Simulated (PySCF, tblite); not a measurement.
# C₅H₈GeO₂S: geometry, infrared bands and NMR shifts

Aim: predict the infrared bands and NMR shifts of C₅H₈GeO₂S (`C=C([S][GeH3])C(=O)CC=O`).

Computed with tblite 0.8.0 and PySCF 2.14.0, with density-fitted response routines of our own, on a single molecule in the gas phase. Atoms are numbered from 0 throughout.

**1. The molecule as given**

17 atoms, charge 0, multiplicity 1; geometry from: force field or distance geometry start.

Bonds of the start (Å): C0–C1 1.35, C1–S2 1.78, S2–Ge3 2.20, C1–C4 1.43, C4–O5 1.27, C4–C6 1.49, C6–C7 1.49, C7–O8 1.23, C0–H9 1.08, C0–H10 1.09, Ge3–H11 1.52, Ge3–H12 1.56, Ge3–H13 1.56, C6–H14 1.10, C6–H15 1.11, C7–H16 1.11.

**2. Relaxing the molecule with GFN2-xTB**

Job settings and geometry (Å):

```
{"job": {"kind": "relax", "xc": "GFN2-xTB", "basis": "xTB"}, "charge": 0, "multiplicity": 1}
C     -0.355700    -1.490300     1.737200
C      0.314300    -0.712300     0.866600
S      2.090000    -0.738200     1.019400
Ge     3.135900     0.515600    -0.455400
C     -0.449000     0.046200    -0.079200
O      0.055800     0.813800    -0.952600
C     -1.940000    -0.037100    -0.105900
C     -2.319600     0.897300    -1.199800
O     -2.240300     2.118000    -1.075100
H      0.131500    -2.094100     2.489400
H     -1.442000    -1.536500     1.720700
H      2.263500     1.034100    -1.583200
H      4.307800    -0.365700    -0.999200
H      3.776500     1.727200     0.295000
H     -2.320500     0.349400     0.853800
H     -2.319300    -1.042900    -0.370000
H     -2.696000     0.527600    -2.171700
```

Started as:

```bash
$ OMP_NUM_THREADS=1 python probes_run.py task.json out
```

The driver reads the jobs from task.json and runs them one after another.

Output:

```text
step      E/eV     max force
  0    -762.32181    4.364
  1    -762.42534    4.458
  2    -762.63039    1.090
  3    -762.67442    0.851
  4    -762.74629    0.574
  5    -762.76199    0.438
  6    -762.79021    0.426
  7    -762.80795    0.416
  8    -762.82891    0.447
  9    -762.84839    0.330
 10    -762.86550    0.318
 11    -762.88104    0.271
 12    -762.89187    0.262
 13    -762.89834    0.214
 14    -762.90316    0.171
 15    -762.90735    0.167
 16    -762.91157    0.197
 17    -762.91646    0.218
 18    -762.92182    0.199
 19    -762.92745    0.201
 20    -762.93404    0.252
 21    -762.94265    0.296
 22    -762.95350    0.283
 23    -762.96588    0.346
 24    -762.98111    0.349
 25    -763.00126    0.378
 26    -763.02460    0.443
 27    -763.05248    0.505
 28    -763.07757    0.667
 29    -763.09960    1.565
 30    -763.13526    0.811
 31    -763.16215    0.273
 32    -763.17852    0.267
 33    -763.18624    0.250
 34    -763.19497    0.221
 35    -763.20311    0.189
 36    -763.20896    0.186
 37    -763.21501    0.185
 38    -763.22067    0.152
 39    -763.22530    0.148
 40    -763.22841    0.132
 41    -763.23084    0.120
 42    -763.23334    0.122
 43    -763.23636    0.149
 44    -763.23922    0.118
 45    -763.24110    0.087
 46    -763.24269    0.100
 47    -763.24447    0.135
 48    -763.24661    0.152
 49    -763.24885    0.156
 50    -763.25106    0.123
 51    -763.25319    0.119
 52    -763.25519    0.114
 53    -763.25707    0.103
 54    -763.25895    0.134
 55    -763.26096    0.108
 56    -763.26303    0.147
 57    -763.26462    0.145
 58    -763.26596    0.070
 59    -763.26664    0.052
 60    -763.26750    0.077
 61    -763.26845    0.094
 62    -763.26927    0.087
 63    -763.26972    0.051
 64    -763.26995    0.037
 65    -763.27016    0.039
 66    -763.27043    0.044
 67    -763.27074    0.051
 68    -763.27106    0.062
 69    -763.27139    0.060
 70    -763.27183    0.052
 71    -763.27244    0.069
 72    -763.27329    0.075
 73    -763.27430    0.081
 74    -763.27524    0.070
 75    -763.27552    0.332
 76    -763.27686    0.089
 77    -763.27785    0.070
 78    -763.27931    0.190
 79    -763.28021    0.114
 80    -763.28104    0.127
 81    -763.28178    0.056
 82    -763.28243    0.061
 83    -763.28297    0.059
 84    -763.28331    0.156
 85    -763.28395    0.056
 86    -763.28437    0.047
 87    -763.28472    0.043
 88    -763.28504    0.051
 89    -763.28553    0.070
 90    -763.28597    0.049
 91    -763.28617    0.046
 92    -763.28623    0.027
 93    -763.28629    0.026
 94    -763.28637    0.032
 95    -763.28649    0.045
 96    -763.28655    0.033
 97    -763.28663    0.026
 98    -763.28670    0.020
 99    -763.28676    0.025
100    -763.28681    0.041
101    -763.28686    0.028
102    -763.28692    0.057
103    -763.28698    0.043
104    -763.28706    0.024
105    -763.28711    0.015
106    -763.28717    0.017
107    -763.28724    0.025
108    -763.28731    0.031
109    -763.28739    0.029
110    -763.28753    0.034
111    -763.28774    0.034
112    -763.28801    0.073
113    -763.28812    0.045
114    -763.28861    0.046
115    -763.28896    0.057
116    -763.28951    0.054
117    -763.28985    0.055
118    -763.29049    0.046
119    -763.29094    0.057
120    -763.29128    0.047
121    -763.29151    0.039
122    -763.29164    0.030
123    -763.29182    0.027
124    -763.29192    0.039
125    -763.29212    0.038
126    -763.29227    0.052
127    -763.29235    0.021
128    -763.29240    0.012
129    -763.29245    0.016
130    -763.29250    0.015
131    -763.29255    0.020
132    -763.29259    0.018
133    -763.29263    0.012
134    -763.29266    0.012
135    -763.29268    0.012
136    -763.29271    0.012
137    -763.29273    0.013
138    -763.29277    0.015
139    -763.29280    0.017
140    -763.29284    0.028
141    -763.29292    0.030
142    -763.29327    0.043
143    -763.29361    0.054
144    -763.29432    0.084
145    -763.29460    0.085
146    -763.29502    0.084
147    -763.29532    0.056
148    -763.29581    0.053
149    -763.29650    0.064
150    -763.29651    0.213
151    -763.29803    0.074
152    -763.29880    0.110
153    -763.30059    0.091
154    -763.30121    0.049
155    -763.30193    0.070
156    -763.30256    0.084
157    -763.30293    0.127
158    -763.30369    0.073
159    -763.30333    0.337
160    -763.30485    0.105
161    -763.30548    0.086
162    -763.30645    0.076
163    -763.30721    0.127
164    -763.30774    0.084
165    -763.30817    0.166
166    -763.30845    0.089
167    -763.30912    0.063
168    -763.30945    0.055
169    -763.30968    0.044
170    -763.30985    0.017
171    -763.30991    0.018
172    -763.30996    0.013
173    -763.31000    0.011
174    -763.31002    0.014
175    -763.31005    0.033
176    -763.31009    0.024
177    -763.31014    0.017
178    -763.31017    0.014
179    -763.31020    0.012
180    -763.31022    0.012
181    -763.31024    0.017
182    -763.31026    0.024
183    -763.31027    0.023
184    -763.31028    0.020
185    -763.31029    0.013
186    -763.31031    0.011
187    -763.31032    0.009
```

Along the way: (not every step is listed)

```tsv
step	energy from step 0 (eV)	largest force (eV/Å)
0	0.0000	4.3643
1	-0.1035	4.4585
2	-0.3086	1.0905
3	-0.3526	0.8512
4	-0.4245	0.5736
5	-0.4402	0.4376
6	-0.4684	0.4264
7	-0.4861	0.4163
8	-0.5071	0.4466
25	-0.6794	0.3781
42	-0.9115	0.1223
59	-0.9448	0.0522
76	-0.9551	0.0890
93	-0.9645	0.0257
110	-0.9657	0.0341
127	-0.9705	0.0207
144	-0.9725	0.0840
161	-0.9837	0.0862
178	-0.9884	0.0136
182	-0.9884	0.0236
183	-0.9885	0.0226
184	-0.9885	0.0202
185	-0.9885	0.0135
186	-0.9885	0.0106
187	-0.9885	0.0086
```

Distances of close pairs at the start and the end, largest changes first:

```tsv
bond	before (Å)	after (Å)	change (Å)
Ge3–H13	1.563	1.498	-0.064
C4–O5	1.268	1.215	-0.053
Ge3–H12	1.564	1.514	-0.049
C1–C4	1.433	1.470	+0.038
C7–O8	1.230	1.194	-0.036
S2–Ge3	2.200	2.235	+0.035
C6–C7	1.488	1.514	+0.026
Ge3–H11	1.517	1.495	-0.022
```

The end geometry stands in the next job.

**3. Harmonic vibrations with GFN2-xTB**

Job settings and geometry (Å):

```
{"job": {"kind": "ir", "xc": "GFN2-xTB", "basis": "xTB"}, "charge": 0, "multiplicity": 1}
C     -0.381941    -1.583752     1.807691
C      0.290030    -0.798177     0.957126
S      2.001982    -0.471345     1.226077
Ge     2.810576     0.399169    -0.666779
C     -0.314775    -0.204587    -0.244231
O      0.350601     0.106639    -1.211429
C     -1.806745     0.046994    -0.237372
C     -2.087264     1.435710    -0.772148
O     -2.878061     2.191303    -0.294440
H      0.119707    -2.026754     2.649332
H     -1.417762    -1.837217     1.670500
H      2.831578    -0.568785    -1.806030
H      4.236967     0.618700    -0.207701
H      2.241187     1.737328    -1.026980
H     -2.256226    -0.070546     0.746544
H     -2.268144    -0.651646    -0.941794
H     -1.478706     1.688998    -1.658277
```

Output:

```text
mode    cm-1     km/mol
  1      17.6      2.63
  2      35.5      1.74
  3      56.1      2.15
  4      94.8      8.76
  5     135.6     11.51
  6     193.9      5.98
  7     253.9     16.66
  8     276.5      2.45
  9     305.1      5.81
 10     322.5      2.18
 11     381.0     12.31
 12     431.8      7.24
 13     482.0     17.40
 14     499.0     81.28
 15     549.1      9.37
 16     567.2     55.14
 17     601.3     21.80
 18     662.2     20.67
 19     717.4     37.35
 20     739.8    388.63
 21     782.4     36.97
 22     826.3    204.85
 23     864.6     34.88
 24     880.8    103.91
 25     887.3      7.08
 26     960.8     42.45
 27    1019.2     34.41
 28    1051.4    102.41
 29    1070.4    152.59
 30    1172.1     27.63
 31    1258.5    101.79
 32    1356.0     36.34
 33    1381.4     16.95
 34    1395.3     13.26
 35    1591.8     52.45
 36    1683.9    248.16
 37    1804.8    386.51
 38    1898.0    169.62
 39    1987.1    322.33
 40    2040.5    409.10
 41    2810.0     51.54
 42    2951.3      1.80
 43    3033.9      3.87
 44    3117.8      0.19
 45    3151.0     14.34
```

The strongest bands and the atoms that carry them (share of the mass-weighted mode):

```tsv
cm⁻¹	km/mol	atoms
740	388.6	H13 36 %, H11 36 %, H12 21 %
826	204.8	H11 40 %, H13 32 %, H12 26 %
1070	152.6	H15 32 %, C7 23 %, C6 17 %, H14 14 %
1684	248.2	C4 58 %, O5 37 %
1805	386.5	C7 58 %, O8 40 %
1898	169.6	H12 78 %, H13 13 %
1987	322.3	H13 58 %, H12 21 %, H11 20 %
2040	409.1	H11 70 %, H13 28 %
```

**4. Shielding tensors: PBE0/pcSseg-1**

The job, as its differences from that of step 3:

```diff
@@ -1,2 +1,2 @@
-{"job": {"kind": "ir", "xc": "GFN2-xTB", "basis": "xTB"}, "charge": 0, "multiplicity": 1}
+{"job": {"kind": "nmr", "xc": "PBE0", "basis": "pcSseg-1"}, "charge": 0, "multiplicity": 1}
 C     -0.381941    -1.583752     1.807691
```

Level: GIAO PBE0/pcSseg-1 NMR shielding, non-relativistic, gas phase.

Output:

```text
coarse grid: 69768 points
cycle   1  E = -2819.6358367863  dE =  8.051e-01  |g| = 1.339e+00  |ddm| = 4.056e+00
cycle   2  E = -2818.8388032306  dE =  7.970e-01  |g| = 2.411e+00  |ddm| = 3.108e+00
cycle   3  E = -2819.8603680850  dE = -1.022e+00  |g| = 4.184e-01  |ddm| = 2.555e+00
cycle   4  E = -2819.8889797680  dE = -2.861e-02  |g| = 1.060e-01  |ddm| = 3.695e-01
cycle   5  E = -2819.8903825503  dE = -1.403e-03  |g| = 2.921e-02  |ddm| = 1.180e-01
cycle   6  E = -2819.8905639521  dE = -1.814e-04  |g| = 1.459e-02  |ddm| = 4.503e-02
cycle   7  E = -2819.8906060661  dE = -4.211e-05  |g| = 3.710e-03  |ddm| = 1.306e-02
cycle   8  E = -2819.8906087310  dE = -2.665e-06  |g| = 1.174e-03  |ddm| = 4.023e-03
final grid: 146216 points
cycle   9  E = -2819.8906517306  dE =  5.348e-07  |g| = 2.149e-03  |ddm| = 3.893e-03
cycle  10  E = -2819.8906490702  dE =  2.660e-06  |g| = 4.316e-03  |ddm| = 4.739e-03
cycle  11  E = -2819.8906526223  dE = -3.552e-06  |g| = 2.998e-04  |ddm| = 3.275e-03
cycle  12  E = -2819.8906526436  dE = -2.129e-08  |g| = 4.523e-05  |ddm| = 3.179e-04
cycle  13  E = -2819.8906526442  dE = -5.402e-10  |g| = 1.421e-05  |ddm| = 6.106e-05
converged SCF energy = -2819.8906526442

GIAO shielding tensors (ppm)
atom      isotropic    diamagn.    paramagn.     s11        s22        s33       span
  0 C       56.373     252.835    -196.461    -60.262     66.281    163.100    223.362
  1 C       32.365     265.032    -232.668    -61.603     30.727    127.970    189.573
  2 S      589.883    1056.985    -467.102    352.871    558.774    858.004    505.132
  3 Ge    1485.289    2754.199   -1268.910   1367.270   1462.684   1625.913    258.644
  4 C      -13.636     253.402    -267.037    -97.243    -36.864     93.201    190.445
  5 O     -276.393     405.189    -681.582   -817.754   -359.449    348.023   1165.777
  6 C      131.006     255.549    -124.543    108.761    133.540    150.717     41.955
  7 C      -14.927     247.875    -262.803   -100.617    -31.755     87.590    188.207
  8 O     -385.000     393.402    -778.402  -1042.477   -455.084    342.561   1385.038
  9 H       25.038      29.981      -4.943     21.259     23.830     30.026      8.767
 10 H       25.404      32.008      -6.604     21.104     25.307     29.799      8.696
 11 H       26.334      29.036      -2.702     20.187     21.501     37.315     17.128
 12 H       27.276      27.909      -0.632     19.949     22.453     39.428     19.480
 13 H       26.641      29.334      -2.692     19.904     22.670     37.351     17.447
 14 H       27.801      33.203      -5.402     24.440     28.058     30.905      6.465
 15 H       28.368      29.827      -1.459     25.866     26.928     32.310      6.444
 16 H       21.656      28.687      -7.031     19.297     20.991     24.678      5.381
```

Run time: 60 s. Hardware: 1 thread of Arm Neoverse V2, shared host; peak memory 1.1 GiB.

The references, computed at this level on geometries of the same kind, shield at (ppm): 1H TMS 31.72, 13C TMS 186.9, 17O H2O 336.1, 33S CS2 504, 73Ge GeMe4 1331. Their shielding less the atom's gives the shift. The references are single molecules in the gas phase, so shifts against H2O, NH3, PH3, H3PO4 or CFCl3 are not on the usual liquid scales and can be off by tens of ppm. Atoms listed in one row are averaged.

```tsv
atoms	environment	σ (ppm)	δ (ppm)
C7	aldehyde carbonyl carbon	-14.9	201.9
C4	ketone carbonyl carbon	-13.6	200.6
C1	α carbon of a C=C–C=O unit	32.4	154.6
C0	β carbon of a C=C–C=O unit	56.4	130.6
C6	sp3 CH2 α to a carbonyl	131.0	55.9
H16	hydrogen on an aldehyde carbonyl carbon	21.66	10.06
H9	hydrogen on a β carbon of a C=C–C=O unit	25.04	6.68
H10	hydrogen on a β carbon of a C=C–C=O unit	25.40	6.31
H11, H12, H13	hydrogen on a germanium bonded to S	26.75	4.97
H14, H15	hydrogen on an sp3 CH2 α to a carbonyl	28.08	3.63
S2	sulfur bonded to C, Ge	590	-86
Ge3	germanium bonded to S, 3 H	1485	-154
O8	aldehyde oxygen	-385.0	721.1
O5	ketone oxygen	-276.4	612.5
```

Charges from the same density, by scheme (e):

```tsv
atoms	Mulliken	IAO	Hirshfeld	ESP fit
C0	-0.02	-0.30	-0.08	-0.41
C1	-0.47	-0.14	-0.03	-0.06
S2	-0.09	-0.10	-0.08	-0.22
Ge3	0.22	0.47	0.27	0.21
C4	0.37	0.38	0.17	0.60
O5	-0.41	-0.40	-0.17	-0.42
C6	-0.25	-0.37	-0.08	-0.42
C7	0.24	0.28	0.14	0.55
O8	-0.33	-0.36	-0.21	-0.46
```

Mayer bond orders: C0–C1 1.84, C1–S2 1.09, S2–Ge3 0.91, C1–C4 0.94, C4–O5 1.83, C4–C6 0.97, C6–C7 0.97, C7–O8 2.05.

**5. Outcome**

| quantity | value |
| --- | --- |
| strongest single infrared mode (GFN2-xTB) | 2040 cm⁻¹, 409 km/mol |
| zero-point energy (GFN2-xTB) | 69.0 kcal/mol |
| 13C shifts against TMS (PBE0/pcSseg-1) | 201.9, 200.6, 154.6, 130.6, 55.9 ppm |
| 1H shifts against TMS (PBE0/pcSseg-1, means over atoms taken as alike) | 10.06, 6.68, 6.31, 4.97, 3.63 ppm |
| 33S shifts against CS2 (PBE0/pcSseg-1) | -86 ppm |
| 73Ge shifts against GeMe4 (PBE0/pcSseg-1) | -154 ppm |
| 17O shifts against H2O (PBE0/pcSseg-1) | 721.1, 612.5 ppm |

**Reading.** Over 187 steps the energy fell by 0.989 eV; of the close pairs, Ge3–H13 changed most, 1.563 to 1.498 Å. All 45 modes are real, so the xTB geometry is a minimum. The strongest single mode, at 2040 cm⁻¹, moves mainly H11. GFN2-xTB is a fitted tight-binding method: band positions and strengths are rough. Its intensities can rank the bands wrongly. The most deshielded carbon is C7 (aldehyde carbonyl carbon), at 201.9 ppm: low-lying n→π* states of the double bond to the heteroatom give a large paramagnetic term (-263 ppm). The most deshielded hydrogen is H16 (hydrogen on an aldehyde carbonyl carbon), at 10.06 ppm: the formyl region, downfield of aromatic protons. At PBE0/pcSseg-1: The widest tensor belongs to O8: span 1385 ppm, with a paramagnetic part of -778 ppm. Spin-orbit coupling is left out, which matters for shieldings and couplings at and beside the heavy atoms.
